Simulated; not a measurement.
# C2H7ClSi: the cost of one run

Computed with an electronic-structure code through its Python package. Level of theory: r2SCAN/cc-pVDZ.

## Step 1: The system

Bond lengths: C1–C2 1.476 Å, C2–Si3 1.835 Å, C2–Cl4 1.726 Å, C1–H5 1.161 Å, C1–H6 1.105 Å, C1–H7 1.110 Å, C2–H8 1.121 Å, Si3–H9 1.523 Å, Si3–H10 1.521 Å, Si3–H11 1.481 Å. Angles (14 of 18 angles, heavy atoms first): C1–C2–Si3 114.2°, C1–C2–Cl4 111.6°, Si3–C2–Cl4 106.6°, C1–C2–H8 108.6°, Si3–C2–H8 108.0°, Cl4–C2–H8 107.5°, C2–C1–H5 110.0°, C2–C1–H6 115.8°, C2–C1–H7 114.6°, C2–Si3–H9 113.3°, C2–Si3–H10 110.6°, C2–Si3–H11 113.3°, H5–C1–H6 103.6°, H5–C1–H7 104.9°.

The script holds or builds the structure itself.

## Step 2: The script

tae_c2h7clsi.py reads:

```python
"""Energy to split C2H7ClSi into its atoms."""

from collections import Counter

import dft as az

SETTINGS = {
    "basis_set": "cc-pVDZ",
    "functional": "r2scan",
}


def single_point(molecule, charge=0, unpaired=0):
    calc = molecule.calculation().basis(gaussian=SETTINGS["basis_set"]).functional(SETTINGS["functional"])
    if charge:
        calc = calc.charge(charge)
    if unpaired:
        calc = calc.spin("collinear", total=unpaired)
    return calc.run(threads=1).report["free_energy_ev"]


def main() -> None:
    molecule = (
        az.Crystal.molecule()
        .atom("C", (-0.6967, 1.181, -0.0631))
        .atom("C", (-0.2537, -0.1217, -0.5967))
        .atom("Si", (0.9429, -1.0058, 0.4766))
        .atom("Cl", (-1.5837, -1.1939, -0.8416))
        .atom("H", (-1.4516, 1.6733, -0.7943))
        .atom("H", (-1.2479, 1.1464, 0.8937))
        .atom("H", (0.1135, 1.9303, 0.0566))
        .atom("H", (0.2319, 0.0461, -1.5925))
        .atom("H", (0.4168, -1.2576, 1.883))
        .atom("H", (2.1899, -0.1634, 0.6949))
        .atom("H", (1.404, -2.2916, -0.0959))
    )

    # unpaired electrons of the ground-state atoms
    unpaired = {"C": 2, "Si": 2, "Cl": 1, "H": 1}
    counts = Counter(site.symbol for site in molecule.cartesian_sites)
    atom_energy = {s: single_point(az.Crystal.molecule().atom(s, (0, 0, 0)), 0, unpaired[s]) for s in counts}
    whole = single_point(molecule, 0, 0)
    for s, e in atom_energy.items():
        print(f"{s:2s} x{counts[s]}  {e:14.5f} eV")
    print(f"C2H7ClSi: {whole:.5f} eV")
    split = sum(counts[s] * e for s, e in atom_energy.items()) - whole
    print(f"atomisation energy (no zero-point term): {96.485332 * split:.1f} kJ/mol, {split / sum(counts.values()):.3f} eV an atom")


if __name__ == "__main__":
    main()
```

## Step 3: The calls as engine input

The package turns the script's settings into the engine's input (first run):

```yaml
crystal:
  periodic: [false, false, false]
  atoms:
    - { symbol: C, position_ang: [0.0, 0.0, 0.0] }
basis:
  gaussian:
    orbitals: cc-pVDZ
hamiltonian:
  xc: r2scan
magnetization:
  spin_polarized: true
  initial_magnetization: 2.0
```

## Step 4: The run

Command:

```
$ python tae_c2h7clsi.py
```

Q: Estimate wall time and peak memory on 1 thread of Arm Neoverse V2, shared host.

About 8.8 s, with a peak of 0.22 GiB.
